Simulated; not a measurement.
# Cl4Si: molecular dynamics

Purpose: to follow the molecule's vibrations and see whether its bonds hold. The start is relaxed first. Runs: 40 steps of 12 fs under a Langevin thermostat at 400 K; 250 steps of 2 fs at constant energy, with velocities drawn for 1000 K. SMILES of the start: Cl[Si](Cl)(Cl)Cl.

All numbers below are computed with an electronic-structure code (RKS PBE-D4/6-31G).

### 1 The starting structure

Bond lengths: Si1–Cl2 2.130 Å, Si1–Cl3 2.130 Å, Si1–Cl4 2.128 Å, Si1–Cl5 2.128 Å. Angles: Cl2–Si1–Cl3 109.4°, Cl2–Si1–Cl4 109.5°, Cl2–Si1–Cl5 109.5°, Cl3–Si1–Cl4 109.5°, Cl3–Si1–Cl5 109.5°, Cl4–Si1–Cl5 109.5°.

As a file:

```xyz
5

Si    0.0000    0.0000    0.0000
Cl    0.0000    0.0000    2.1300
Cl    2.0086    0.0000   -0.7093
Cl   -1.0032    1.7381   -0.7093
Cl   -1.0032   -1.7381   -0.7093
```

### 2 Relaxing the start

input.yaml reads:

```yaml
crystal:
  periodic: [false, false, false]
  atoms:
    - { symbol: Si, position_ang: [0.0, 0.0, 0.0] }
    - { symbol: Cl, position_ang: [0.0, 0.0, 2.13] }
    - { symbol: Cl, position_ang: [2.0086, 0.0, -0.7093] }
    - { symbol: Cl, position_ang: [-1.0032, 1.7381, -0.7093] }
    - { symbol: Cl, position_ang: [-1.0032, -1.7381, -0.7093] }
basis:
  gaussian: { orbitals: "6-31G" }
hamiltonian:
  xc: pbe
  dispersion: d4
relax:
  f_tol: 0.02
  max_steps: 40
output:
  orbitals: {}
```

The run is started by

```sh
$ dft run input.yaml --threads 1 --pin off --max-ram 2048MiB --backend cpu --events-out ev --progress --plain --runs-dir out
```

Log, shortened:

```text
Warning: RAYON_NUM_THREADS=1 ignored (pool sized by the plan → 1); use --threads N
[...]
Functional definition: PBE
[...]
752 factors; integrals over basis functions are off by at most 4.6e-5 eV
[...]
mean field -57942.99658704 eV, -2129.3658494000 hartree, gradient 2.9e-5 eV, S^2 0.000000; 0 other end points of the search recorded, 0 dependent functions left out
[...]
reference -57942.99661952 eV, -2129.3658505937 hartree; 41, 41 occupied and 24, 24 virtual orbitals, 752 factors
relax step   1: F+E_penalty+E_count = -57943.25418879 eV  Δ(F+E_penalty+E_count) = +0.000e0 eV  max|allowed force component| = 5.040e-1 eV/Å  Δτ_max = 0.0000 Å  (22 SCF iters, accepted)
[...]
relax step   2: F+E_penalty+E_count = -57943.28444445 eV  Δ(F+E_penalty+E_count) = -3.026e-2 eV  max|allowed force component| = 6.822e-2 eV/Å  Δτ_max = 0.0267 Å  (24 SCF iters, accepted)
[...]
relax step   3: F+E_penalty+E_count = -57943.28507117 eV  Δ(F+E_penalty+E_count) = -6.267e-4 eV  max|allowed force component| = 3.861e-3 eV/Å  Δτ_max = 0.0044 Å  (20 SCF iters, accepted)
752 factors; integrals over basis functions are off by at most 4.6e-5 eV
[...]
mean field -57943.03103559 eV, -2129.3671153610 hartree, gradient 9.8e-6 eV, S^2 0.000000; 1 other end points of the search recorded, 0 dependent functions left out
[...]
reference -57943.03106796 eV, -2129.3671165505 hartree; 41, 41 occupied and 24, 24 virtual orbitals, 752 factors
Total energy: -57943.28510354 eV, -2129.3764521857 hartree
Atom 0 at     0.000461     0.000000     0.000412 Å, force     0.000851     0.000000     0.000528 eV/Å
Atom 1 at     0.000111     0.000000     2.160188 Å, force     0.000179    -0.000000     0.003575 eV/Å
Atom 2 at     2.036821    -0.000000    -0.719279 Å, force     0.003062     0.000000    -0.000998 eV/Å
Atom 3 at    -1.017597     1.763363    -0.719610 Å, force    -0.002046     0.003861    -0.001553 eV/Å
Atom 4 at    -1.017597    -1.763363    -0.719610 Å, force    -0.002046    -0.003861    -0.001553 eV/Å
Dipole moment:    -0.000013    -0.000000    -0.000034 e Å
```

It took 13 s on 1 thread of Arm Neoverse V1, shared host; peak memory 0.11 GiB.

Step by step:

```csv
step,energy from step 1 (eV),largest force component (eV/Å)
1,0.0000,0.5040
2,-0.0303,0.0682
3,-0.0309,0.0039
```

Step 1 is the start.

After: Bond lengths: Si1–Cl2 2.160 Å, Si1–Cl3 2.160 Å, Si1–Cl4 2.160 Å, Si1–Cl5 2.160 Å. Angles: Cl2–Si1–Cl3 109.5°, Cl2–Si1–Cl4 109.5°, Cl2–Si1–Cl5 109.5°, Cl3–Si1–Cl4 109.5°, Cl3–Si1–Cl5 109.5°, Cl4–Si1–Cl5 109.5°.

### 3 Run 1

40 steps of 12 fs under a Langevin thermostat at 400 K, from the relaxed start.

input.yaml reads:

```yaml
crystal:
  periodic: [false, false, false]
  atoms:
    - { symbol: Si, position_ang: [0.000461, 0.0, 0.000412] }
    - { symbol: Cl, position_ang: [0.000111, 0.0, 2.160188] }
    - { symbol: Cl, position_ang: [2.036821, 0.0, -0.719279] }
    - { symbol: Cl, position_ang: [-1.017597, 1.763363, -0.71961] }
    - { symbol: Cl, position_ang: [-1.017597, -1.763363, -0.71961] }
basis:
  gaussian: { orbitals: "6-31G" }
hamiltonian:
  xc: pbe
  dispersion: d4
md:
  timestep: 12.0
  n_steps: 40
  ensemble: nvt_langevin
  temperature: 400.0
  initial_velocities: maxwell_boltzmann
  seed: 822236
  friction: 0.005
```

The run is started by

```sh
$ dft run input.yaml --threads 1 --pin off --max-ram 2048MiB --backend cpu --events-out ev --progress --plain --runs-dir out
```

Log, shortened:

```text
Warning: RAYON_NUM_THREADS=1 ignored (pool sized by the plan → 1); use --threads N
[...]
[... 1 set-up line as earlier in the session ...]
[...]
752 factors; integrals over basis functions are off by at most 4.6e-5 eV
[...]
mean field -57943.03103273 eV, -2129.3671152557 hartree, gradient 9.9e-6 eV, S^2 0.000000; 0 other end points of the search recorded, 0 dependent functions left out
[...]
reference -57943.03106510 eV, -2129.3671164452 hartree; 41, 41 occupied and 24, 24 virtual orbitals, 752 factors
md step     0: t =     0.00 fs  T =   320.0 K  F+E_penalty+E_count = -57943.28506828 eV  E_kin = 0.206816 eV  (23 SCF iters)
[...]
md step    10: t =   120.00 fs  T =   356.0 K  F+E_penalty+E_count = -57943.12071688 eV  E_kin = 0.230112 eV  (25 SCF iters, 3 dispersion substeps)
[...]
md step    20: t =   240.00 fs  T =   382.9 K  F+E_penalty+E_count = -57943.19630670 eV  E_kin = 0.247467 eV  (24 SCF iters, 3 dispersion substeps)
[...]
md step    30: t =   360.00 fs  T =   489.2 K  F+E_penalty+E_count = -57943.16830591 eV  E_kin = 0.316175 eV  (24 SCF iters, 3 dispersion substeps)
[...]
md step    39: t =   468.00 fs  T =   467.4 K  F+E_penalty+E_count = -57943.14775925 eV  E_kin = 0.302112 eV  (25 SCF iters, 3 dispersion substeps)
[...]
md step    40: t =   480.00 fs  T =   413.1 K  F+E_penalty+E_count = -57943.07095554 eV  E_kin = 0.266991 eV  (23 SCF iters, 3 dispersion substeps)
Total energy: -57943.07098800 eV, -2129.3685835849 hartree
Atom 0 at     0.273647     0.648117     0.129870 Å, force     1.649038     0.506662    -0.059199 eV/Å
Atom 1 at     0.652287     0.181100     2.221666 Å, force     0.029758    -0.243050    -0.263055 eV/Å
Atom 2 at     2.209723     0.650305    -1.083389 Å, force    -1.111215    -0.420965     0.637342 eV/Å
Atom 3 at    -0.187960     2.731609     0.116173 Å, force    -0.366614     0.530207    -0.062425 eV/Å
Atom 4 at    -1.338460    -0.493615    -0.641455 Å, force    -0.200968    -0.372853    -0.252662 eV/Å
Dipole moment:    -0.148200    -0.130521    -0.006557 e Å
```

Run time: 2.2 min. Hardware: 1 thread of Arm Neoverse V1, shared host; peak memory 0.11 GiB.

### 4 The trajectory

The trajectory, every 3 steps (energies from step 0):

```
time (fs)  T (K)  potential energy change (meV/atom)
      0.0    320                                 0.0
     36.0     92                                30.9
     72.0    241                                32.0
    108.0    322                                38.4
    144.0    284                                37.6
    180.0    406                                16.1
    216.0    362                                26.2
    252.0    313                                34.7
    288.0    374                                41.6
    324.0    421                                25.0
    360.0    489                                23.4
    396.0    309                                65.8
    432.0    497                                38.6
    468.0    467                                27.5
    480.0    413                                42.8
```

time (fs), T (K) and a bar:
```
      0.0        320 #############
     24.0        207 #######
     36.0         92 
     60.0        202 ######
     84.0        337 ##############
    108.0        322 #############
    120.0        356 ###############
    144.0        284 ###########
    168.0        386 #################
    192.0        389 #################
    204.0        510 ########################
    228.0        305 ############
    252.0        313 #############
    276.0        448 ####################
    288.0        374 ################
    312.0        215 #######
    336.0        454 #####################
    360.0        489 #######################
    372.0        427 ###################
    396.0        309 ############
    420.0        393 #################
    444.0        616 ##############################
    456.0        437 ####################
    480.0        413 ##################
```

### 5 Positions and forces

Positions (Å) and forces (eV/Å):

```xyz
5
time_fs=60.0 T=202 dE=0.1230
Si   -0.003    0.117   -0.066   -0.309   -0.332    0.627
Cl   -0.012    0.044    2.108   -0.102    0.201   -0.026
Cl    2.043   -0.054   -0.635    0.513    0.392   -0.335
Cl   -1.111    1.870   -0.720    0.272   -0.307   -0.049
Cl   -0.834   -1.770   -0.704   -0.374    0.046   -0.217
5
time_fs=120.0 T=356 dE=0.1644
Si    0.034    0.035   -0.007   -1.005    0.315    0.506
Cl   -0.146    0.299    2.188    0.251   -0.522   -0.534
Cl    2.066    0.155   -0.663    0.204   -0.198   -0.029
Cl   -1.051    1.794   -0.653    0.024    0.124   -0.315
Cl   -1.091   -1.664   -0.845    0.525    0.281    0.372
5
time_fs=180.0 T=406 dE=0.0805
Si   -0.045    0.273    0.016   -0.087   -0.620    0.240
Cl   -0.154    0.173    2.242    0.055    0.095   -0.958
Cl    2.031    0.188   -0.657   -0.318    0.124    0.214
Cl   -1.068    2.001   -0.780    0.121    0.123    0.165
Cl   -1.076   -1.449   -0.889    0.230    0.278    0.339
5
time_fs=240.0 T=383 dE=0.0888
Si   -0.142    0.451   -0.020    0.787   -0.533    0.371
Cl    0.000    0.094    2.132   -0.153    0.358   -0.171
Cl    1.930    0.438   -0.732   -0.330    0.095   -0.021
Cl   -1.059    2.310   -0.596   -0.121   -0.087    0.069
Cl   -1.113   -1.340   -0.742   -0.184    0.167   -0.247
5
time_fs=300.0 T=273 dE=0.2187
Si    0.039    0.374   -0.010    0.503    0.680    0.857
Cl    0.060    0.285    2.189    0.292   -0.338   -0.400
Cl    2.011    0.604   -0.924   -0.240   -0.539    0.186
Cl   -0.827    2.282   -0.340   -0.499    0.803   -0.322
Cl   -1.303   -1.090   -0.747   -0.056   -0.607   -0.320
5
time_fs=360.0 T=489 dE=0.1168
Si    0.043    0.618    0.110    1.755   -0.384    0.625
Cl    0.394    0.166    2.229   -0.270    0.290   -0.312
Cl    2.060    0.452   -0.776   -0.477    0.108    0.079
Cl   -0.733    2.531   -0.318   -0.316    0.677    0.018
Cl   -1.178   -0.886   -0.690   -0.692   -0.690   -0.411
5
time_fs=420.0 T=393 dE=0.2281
Si    0.163    0.756    0.190    1.417   -0.692    0.009
Cl    0.586    0.051    2.260   -0.323    0.623   -0.533
Cl    2.180    0.430   -0.807   -1.028    0.392    0.372
Cl   -0.568    2.778   -0.173    0.161   -0.430    0.268
Cl   -1.162   -0.735   -0.625   -0.227    0.108   -0.116
5
time_fs=480.0 T=413 dE=0.2141
Si    0.274    0.648    0.130    1.649    0.507   -0.059
Cl    0.652    0.181    2.222    0.030   -0.243   -0.263
Cl    2.210    0.650   -1.083   -1.111   -0.421    0.637
Cl   -0.188    2.732    0.116   -0.367    0.530   -0.062
Cl   -1.339   -0.494   -0.641   -0.201   -0.373   -0.253
```

On run 1: Against a set 400 K the second half averages 415 K with a spread of 91 K. A step of 12 fs is long for atoms as light as 28 u, and this run prints no conserved energy by which to check it. The bonds all hold.

### 6 Run 2

250 steps of 2 fs at constant energy, with velocities drawn for 1000 K, starting from the last frame of an earlier run, with new velocities.

input.yaml reads:

```yaml
crystal:
  periodic: [false, false, false]
  atoms:
    - { symbol: Si, position_ang: [0.273647, 0.648117, 0.12987] }
    - { symbol: Cl, position_ang: [0.652287, 0.1811, 2.221666] }
    - { symbol: Cl, position_ang: [2.209723, 0.650305, -1.083389] }
    - { symbol: Cl, position_ang: [-0.18796, 2.731609, 0.116173] }
    - { symbol: Cl, position_ang: [-1.33846, -0.493615, -0.641455] }
basis:
  gaussian: { orbitals: "6-31G" }
hamiltonian:
  xc: pbe
  dispersion: d4
md:
  timestep: 2.0
  n_steps: 250
  ensemble: nve
  temperature: 1000.0
  initial_velocities: maxwell_boltzmann
  seed: 481481
```

The run is started by

```sh
$ dft run input.yaml --threads 1 --pin off --max-ram 2048MiB --backend cpu --events-out ev --progress --plain --runs-dir out
```

Log, shortened:

```text
Warning: RAYON_NUM_THREADS=1 ignored (pool sized by the plan → 1); use --threads N
[...]
[... 1 set-up line as earlier in the session ...]
[...]
749 factors; integrals over basis functions are off by at most 5.9e-5 eV
[...]
mean field -57942.81827929 eV, -2129.3592967112 hartree, gradient 2.3e-5 eV, S^2 0.000000; 0 other end points of the search recorded, 0 dependent functions left out
[...]
reference -57942.81831138 eV, -2129.3592978903 hartree; 41, 41 occupied and 24, 24 virtual orbitals, 749 factors
md step     0: t =     0.00 fs  T =  1000.0 K  F+E_penalty+E_count = -57943.07104788 eV  E_kin = 0.387780 eV  conserved = -57942.68326788 eV  (23 SCF iters)
[...]
md step    18: t =    36.00 fs  T =   601.4 K  F+E_penalty+E_count = -57942.91497087 eV  E_kin = 0.233216 eV  conserved = -57942.68175505 eV  (24 SCF iters)
[...]
md step    36: t =    72.00 fs  T =   209.8 K  F+E_penalty+E_count = -57942.76265839 eV  E_kin = 0.081355 eV  conserved = -57942.68130315 eV  (27 SCF iters)
[...]
md step    54: t =   108.00 fs  T =   937.0 K  F+E_penalty+E_count = -57943.04555150 eV  E_kin = 0.363366 eV  conserved = -57942.68218574 eV  (27 SCF iters)
[...]
md step    72: t =   144.00 fs  T =   678.2 K  F+E_penalty+E_count = -57942.94568702 eV  E_kin = 0.263005 eV  conserved = -57942.68268197 eV  (24 SCF iters)
md step    73: t =   146.00 fs  T =   758.3 K  F+E_penalty+E_count = -57942.97719884 eV  E_kin = 0.294063 eV  conserved = -57942.68313590 eV  (23 SCF iters)
md step    74: t =   148.00 fs  T =   818.2 K  F+E_penalty+E_count = -57943.00074722 eV  E_kin = 0.317276 eV  conserved = -57942.68347156 eV  (23 SCF iters)
```

### 7 More of the same log: dynamics from the last frame of an earlier run

Output, continued, shortened:

```text
md step    75: t =   150.00 fs  T =   843.9 K  F+E_penalty+E_count = -57943.01089310 eV  E_kin = 0.327246 eV  conserved = -57942.68364678 eV  (23 SCF iters)
[...]
md step    99: t =   198.00 fs  T =   672.7 K  F+E_penalty+E_count = -57942.94298610 eV  E_kin = 0.260875 eV  conserved = -57942.68211106 eV  (27 SCF iters)
[...]
md step   123: t =   246.00 fs  T =   640.7 K  F+E_penalty+E_count = -57942.93102496 eV  E_kin = 0.248469 eV  conserved = -57942.68255640 eV  (24 SCF iters)
[...]
md step   147: t =   294.00 fs  T =   903.7 K  F+E_penalty+E_count = -57943.03261734 eV  E_kin = 0.350447 eV  conserved = -57942.68217003 eV  (27 SCF iters)
[...]
md step   169: t =   338.00 fs  T =   375.3 K  F+E_penalty+E_count = -57942.82763858 eV  E_kin = 0.145543 eV  conserved = -57942.68209533 eV  (25 SCF iters)
md step   170: t =   340.00 fs  T =   441.9 K  F+E_penalty+E_count = -57942.85384981 eV  E_kin = 0.171361 eV  conserved = -57942.68248929 eV  (25 SCF iters)
```

### 8 The log goes on: dynamics from the last frame of an earlier run

The log, continued, shortened:

```text
md step   171: t =   342.00 fs  T =   512.6 K  F+E_penalty+E_count = -57942.88165755 eV  E_kin = 0.198757 eV  conserved = -57942.68290029 eV  (24 SCF iters)
[...]
md step   191: t =   382.00 fs  T =  1176.1 K  F+E_penalty+E_count = -57943.13888352 eV  E_kin = 0.456076 eV  conserved = -57942.68280719 eV  (25 SCF iters)
[...]
md step   211: t =   422.00 fs  T =   681.2 K  F+E_penalty+E_count = -57942.94645990 eV  E_kin = 0.264144 eV  conserved = -57942.68231628 eV  (27 SCF iters)
[...]
md step   231: t =   462.00 fs  T =   610.0 K  F+E_penalty+E_count = -57942.91867848 eV  E_kin = 0.236536 eV  conserved = -57942.68214258 eV  (25 SCF iters)
[...]
md step   249: t =   498.00 fs  T =   660.3 K  F+E_penalty+E_count = -57942.93822763 eV  E_kin = 0.256038 eV  conserved = -57942.68218958 eV  (27 SCF iters)
[...]
md step   250: t =   500.00 fs  T =   665.5 K  F+E_penalty+E_count = -57942.94036264 eV  E_kin = 0.258069 eV  conserved = -57942.68229362 eV  (24 SCF iters)
Total energy: -57942.94039469 eV, -2129.3637843694 hartree
Atom 0 at     0.294284     0.698747     0.106236 Å, force    -0.647238    -0.004790     0.854213 eV/Å
Atom 1 at     0.927542     0.236127     2.255817 Å, force    -0.701394     0.024729    -1.127422 eV/Å
Atom 2 at     2.175098     0.467776    -0.905629 Å, force    -0.026137    -0.041407    -0.378192 eV/Å
Atom 3 at    -0.375022     2.802801     0.163961 Å, force     0.173471    -0.598672    -0.120535 eV/Å
Atom 4 at    -1.408377    -0.477416    -0.882430 Å, force     1.201298     0.620140     0.771936 eV/Å
Dipole moment:     0.007722    -0.030313    -0.104492 e Å
```

Wall time 14 min (1 thread of Arm Neoverse V1, shared host); peak memory 0.11 GiB.

### 9 The trajectory

One step in 10; energies are changes from step 0:

```csv
time (fs),T (K),potential energy change (meV/atom),total energy change (meV/atom)
0.0,1000,0.0,0.00
20.0,1188,-14.6,-0.04
40.0,461,42.1,0.33
60.0,636,28.2,0.00
80.0,666,26.0,0.10
100.0,796,16.1,0.29
120.0,1358,-27.9,-0.06
140.0,533,36.5,0.31
160.0,446,43.2,0.21
180.0,754,19.1,0.07
200.0,638,28.4,0.28
220.0,1134,-10.4,-0.04
240.0,502,38.9,0.24
260.0,645,27.7,0.13
280.0,1139,-10.8,-0.03
300.0,806,15.3,0.25
320.0,896,8.1,0.02
340.0,442,43.4,0.16
360.0,404,46.6,0.37
380.0,1235,-18.2,0.04
400.0,911,7.1,0.18
420.0,757,19.0,0.16
440.0,628,28.9,0.06
460.0,514,37.9,0.27
480.0,1103,-7.9,0.07
500.0,666,26.1,0.19
```

time (fs), T (K) and a bar:
```
      0.0       1000 ######################
     22.0       1255 ##############################
     44.0        484 #####
     66.0        337 
     86.0       1034 #######################
    108.0        937 ####################
    130.0        845 #################
    152.0        828 ################
    174.0        471 ####
    196.0        725 #############
    218.0       1146 ##########################
    240.0        502 #####
    260.0        645 ##########
    282.0       1178 ###########################
    304.0        837 ################
    326.0        593 ########
    348.0        604 #########
    370.0       1045 #######################
    392.0        864 #################
    414.0        955 ####################
    434.0        545 #######
    456.0        402 ##
    478.0       1144 ##########################
    500.0        666 ###########
```

Maxima of the velocity power spectrum (cm⁻¹, relative height; resolution about 130 cm⁻¹): 170 (100), 330 (12), 520 (71).

### 10 Frames from the trajectory

Extended XYZ, with forces in eV/Å:

```xyz
5
time_fs=62.0 T=546 dE=0.1763
Si    0.303    0.866    0.228    1.355    0.023   -0.780
Cl    0.548   -0.046    2.177    0.379    0.598    0.349
Cl    2.083    0.488   -1.143   -0.671    0.442    0.892
Cl   -0.246    2.986    0.037    0.127   -0.676    0.283
Cl   -1.072   -0.530   -0.535   -1.189   -0.387   -0.744
5
time_fs=124.0 T=1242 dE=-0.0938
Si    0.224    0.701    0.178    1.255    0.128   -0.764
Cl    0.762    0.237    2.194   -0.193   -0.356    0.350
Cl    2.115    0.491   -0.989   -0.649   -0.042    0.287
Cl   -0.225    2.796    0.164   -0.335    0.281   -0.088
Cl   -1.276   -0.496   -0.795   -0.079   -0.011    0.214
5
time_fs=188.0 T=900 dE=0.0390
Si    0.301    0.676    0.141    0.840   -0.090   -0.288
Cl    0.838    0.309    2.236   -0.263   -0.343   -0.383
Cl    2.252    0.393   -0.987   -1.192    0.140    0.486
Cl   -0.406    2.701    0.192    0.078    0.454   -0.166
Cl   -1.371   -0.356   -0.837    0.536   -0.161    0.351
5
time_fs=250.0 T=750 dE=0.0972
Si    0.360    0.935    0.188    0.224   -1.933   -0.037
Cl    0.732    0.043    2.141    0.035    0.582    0.160
Cl    2.080    0.344   -0.997    0.309    0.630   -0.029
Cl   -0.445    2.872    0.059    0.072    0.825    0.112
Cl   -1.100   -0.417   -0.636   -0.639   -0.104   -0.206
5
time_fs=312.0 T=984 dE=0.0067
Si    0.276    0.749    0.131    0.096   -1.132    0.237
Cl    0.663    0.130    2.235   -0.142    0.220   -0.795
Cl    2.123    0.686   -1.050   -0.303   -0.397    0.149
Cl   -0.131    2.844    0.065   -0.549    0.351    0.076
Cl   -1.320   -0.670   -0.638    0.898    0.958    0.333
5
time_fs=376.0 T=1272 dE=-0.1057
Si    0.343    0.683    0.119    0.161   -0.009   -0.042
Cl    0.621    0.225    2.225    0.211   -0.258   -0.194
Cl    2.168    0.624   -1.122   -0.535   -0.281    0.412
Cl   -0.221    2.750    0.153   -0.240    0.391   -0.176
Cl   -1.288   -0.558   -0.634    0.402    0.156    0.000
5
time_fs=438.0 T=609 dE=0.1522
Si    0.413    0.913    0.166   -1.105   -0.841    0.471
Cl    0.771    0.107    2.148    0.055    0.424    0.165
Cl    2.048    0.292   -1.005    1.246    0.478   -0.570
Cl   -0.529    2.856    0.142    0.508    0.126    0.041
Cl   -1.064   -0.395   -0.700   -0.703   -0.186   -0.106
5
time_fs=500.0 T=666 dE=0.1307
Si    0.294    0.699    0.106   -0.647   -0.005    0.854
Cl    0.927    0.236    2.256   -0.701    0.025   -1.127
Cl    2.175    0.468   -0.906   -0.026   -0.041   -0.378
Cl   -0.375    2.803    0.164    0.173   -0.599   -0.120
Cl   -1.408   -0.477   -0.882    1.201    0.620    0.772
```

On run 2: The temperature starts at 1000 K and averages 780 K in the second half, where it ranges from 313 to 1272 K. The total energy strays from its start by at most 0.39 meV/atom, 0.7 % of the mean kinetic energy, which is good for a step of 2 fs. The bonds all hold.

### 11 What came out

| quantity | value |
| --- | --- |
| relaxation of the start | 2 moves, 0.031 eV lower |
| run 1: length | 40 steps of 12 fs |
| run 1: temperature, first and last step | 320 and 413 K |
| run 1: temperature, second half | mean 415 K, from 215 to 616 K |
| run 1: potential energy, second half | +36 meV/atom from this run's first step |
| run 1: bonds formed or broken | 0 |
| run 2: length | 250 steps of 2 fs |
| run 2: temperature, first and last step | 1000 and 666 K |
| run 2: temperature, second half | mean 780 K, from 313 to 1272 K |
| run 2: potential energy, second half | +17 meV/atom from this run's first step |
| run 2: largest change of the total energy | 0.39 meV/atom |
| run 2: bonds formed or broken | 0 |

What this shows: Mean temperatures of the second halves: 415 K, 780 K. No bond formed or broke in any run. 500 fs on 5 atoms is far too short and small for converged averages. The basis is very small, so the numbers are rough.
